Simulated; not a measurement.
# GaAs (Pmm2): scan of the energy under strain, by script

What does a strain cost in GaAs (Pmm2)? A script is to give a scan of the energy under strain; the system is GaAs (Pmm2).

Computed with an electronic-structure code, driven from Python. Level of theory: DFT PBE, plane waves, PAW.

**1. Starting point**

The structure is orthorhombic, space group Pmm2 (No. 25). Conventional cell: a = 2.675 Å, b = 5.269 Å, c = 2.822 Å, α = 90.00°, β = 90.00°, γ = 90.00°. Around Ga (site symmetry mm2) lie 4 Ga at 2.68 to 2.82 Å and 2 As at 2.82 Å. Around As (site symmetry mm2) lie 4 As at 2.68 to 2.82 Å and 2 Ga at 2.82 Å.

The script holds or builds the structure itself.

**2. The script**

strain_gaas.py

```python
"""Energy of GaAs under shear strain, ions carried with the cell."""

import warnings

import dft as az
import matplotlib.pyplot as plt
import numpy as np

vectors0 = np.array([
    [2.67506, 0.0, 0.0],
    [0.0, 5.26948, 0.0],
    [0.0, 0.0, 2.8221],
])
sites = [
    ("Ga", (0.0, 0.5, 0.64939)),
    ("As", (0.0, 0.0, 0.00061)),
]


def make_crystal(cell):
    crystal = az.Crystal(lattice=az.Lattice.of(cell))
    for symbol, position in sites:
        crystal = crystal.atom(symbol, position)
    return crystal


def main() -> None:
    warnings.simplefilter("ignore", az.DeckWarning)

    # clamped ions: the fractional positions stay as typed
    values = np.linspace(-0.03, 0.03, 5)
    energies = []
    for d in values:
        strain = np.array([[0, d / 2, 0], [d / 2, 0, 0], [0, 0, 0]])
        cell = vectors0 @ (np.eye(3) + strain)
        base = (
            make_crystal(cell).calculation()
            .functional("PBE")
            .pseudopotentials("paw")
            .occupations("fermi_dirac", width=0.02)
            .basis(520)
            .kpoints(8, 4, 8)
            .stress()
        )
        data = base.run().report
        energies.append(data["free_energy_ev"] / len(sites))
        s = data["stress_gpa"]
        print(f"d = {d:+.4f}  stress xx yy zz xy (GPa, compression positive): {s[0][0]:8.3f} {s[1][1]:8.3f} {s[2][2]:8.3f} {s[0][1]:8.3f}")
    energies = np.array(energies)

    for value, e in zip(values, energies):
        print(f"strain {value:7.3f}   E - Emin = {1000 * (e - energies.min()):9.3f} meV/atom")
    plt.figure(figsize=(4.5, 3))
    plt.plot(values, 1000 * (energies - energies.min()), "o-")
    plt.xlabel("strain")
    plt.ylabel("meV/atom")
    plt.tight_layout()
    plt.savefig("strain.png", dpi=100)
    curvature = 2 * np.polyfit(values, energies, 3)[1]
    volume = abs(np.linalg.det(vectors0)) / len(sites)
    print(f"d2E/dd2 over the volume: {curvature / volume * 160.21766:.1f} GPa")


if __name__ == "__main__":
    main()
```

**3. What the engine is handed**

The engine receives this input (first run):

```yaml
crystal:
  lattice:
    - [2.67506, -0.0401259, 0.0]
    - [-0.07904219999999999, 5.26948, 0.0]
    - [0.0, 0.0, 2.8221]
  atoms:
    - { symbol: Ga, position: [0.0, 0.5, 0.64939] }
    - { symbol: As, position: [0.0, 0.0, 0.00061] }
basis:
  ecutwfc: 520.0
kpoints:
  mp_grid:
    grid: [8, 4, 8]
hamiltonian:
  xc: pbe
  pseudopotentials:
    kind: paw
scf:
  occupations:
    method: fermi_dirac
    width: 0.02
output:
  stress: true
```

**4. The run**

On the command line:

```console
python strain_gaas.py
```

Standard output:

```text
d = -0.0300  stress xx yy zz xy (GPa, compression positive):    1.450   -0.711   -2.031    0.811
d = -0.0150  stress xx yy zz xy (GPa, compression positive):    1.369   -0.878   -1.949    0.442
d = +0.0000  stress xx yy zz xy (GPa, compression positive):    1.302   -0.944   -1.893    0.000
d = +0.0150  stress xx yy zz xy (GPa, compression positive):    1.369   -0.878   -1.949   -0.442
d = +0.0300  stress xx yy zz xy (GPa, compression positive):    1.450   -0.711   -2.031   -0.811
strain  -0.030   E - Emin =     1.582 meV/atom
strain  -0.015   E - Emin =     0.453 meV/atom
strain   0.000   E - Emin =     0.000 meV/atom
strain   0.015   E - Emin =     0.453 meV/atom
strain   0.030   E - Emin =     1.582 meV/atom
d2E/dd2 over the volume: 27.7 GPa
```

Run time: 66 s. Hardware: 1 thread of Arm Neoverse N1, shared host; peak memory 0.49 GiB.

**5. Inputs of later runs**

The engine's inputs for some of the other runs:

Run 2, against run 1:

```diff
@@ -3,2 +3,2 @@
-    - [2.67506, -0.0401259, 0.0]
-    - [-0.07904219999999999, 5.26948, 0.0]
+    - [2.67506, -0.02006295, 0.0]
+    - [-0.039521099999999997, 5.26948, 0.0]
```

Run 3, against run 1:

```diff
@@ -3,2 +3,2 @@
-    - [2.67506, -0.0401259, 0.0]
-    - [-0.07904219999999999, 5.26948, 0.0]
+    - [2.67506, 0.0, 0.0]
+    - [0.0, 5.26948, 0.0]
```

Run 4, against run 1:

```diff
@@ -3,2 +3,2 @@
-    - [2.67506, -0.0401259, 0.0]
-    - [-0.07904219999999999, 5.26948, 0.0]
+    - [2.67506, 0.02006295, 0.0]
+    - [0.039521099999999997, 5.26948, 0.0]
```

**6. The runs side by side**

The 5 runs, in the order started:

```csv
run,strain,energy from run 3 (meV/atom),pressure (GPa),SCF cycles,CPU time (s)
1,-0.030,1.58,-0.43,7,14
2,-0.015,0.45,-0.49,7,13
3,0.000,0.00,-0.51,7,11
4,0.015,0.45,-0.49,7,13
5,0.030,1.58,-0.43,7,13
```

Energies are free energies F = E - TS of the smeared occupations. 

**7. Summary of results**

| quantity | value |
| --- | --- |
| curvature under the strain | 27.7 GPa |
| runs compared | 5 |
| range of energy | 1.58 meV/atom |
| lowest point, strain | 0.000 |

The lowest point, at 0.000, lies inside the range. The ends stand 1.58 and 1.58 meV/atom above it. The curvature is positive, so the cell resists this strain. The cell is under -0.5 GPa, so the curvature isn't a constant at zero stress. Reading the output:
- The mesh is modest for a metal, so energies can be off by several to tens of meV an atom and pressures by half a GPa or more; differences at equal mesh fare better.
- The curvature belongs to this strain pattern and to the cell's stress; it equals a single elastic constant only for simple patterns.
- In a metal a curvature from energy changes of a few meV or less hangs on mesh and smearing, in size and even in sign.
- This cell is a computed structure, which may not be the phase found in nature.
- The ions keep their fractional positions (clamped ions).
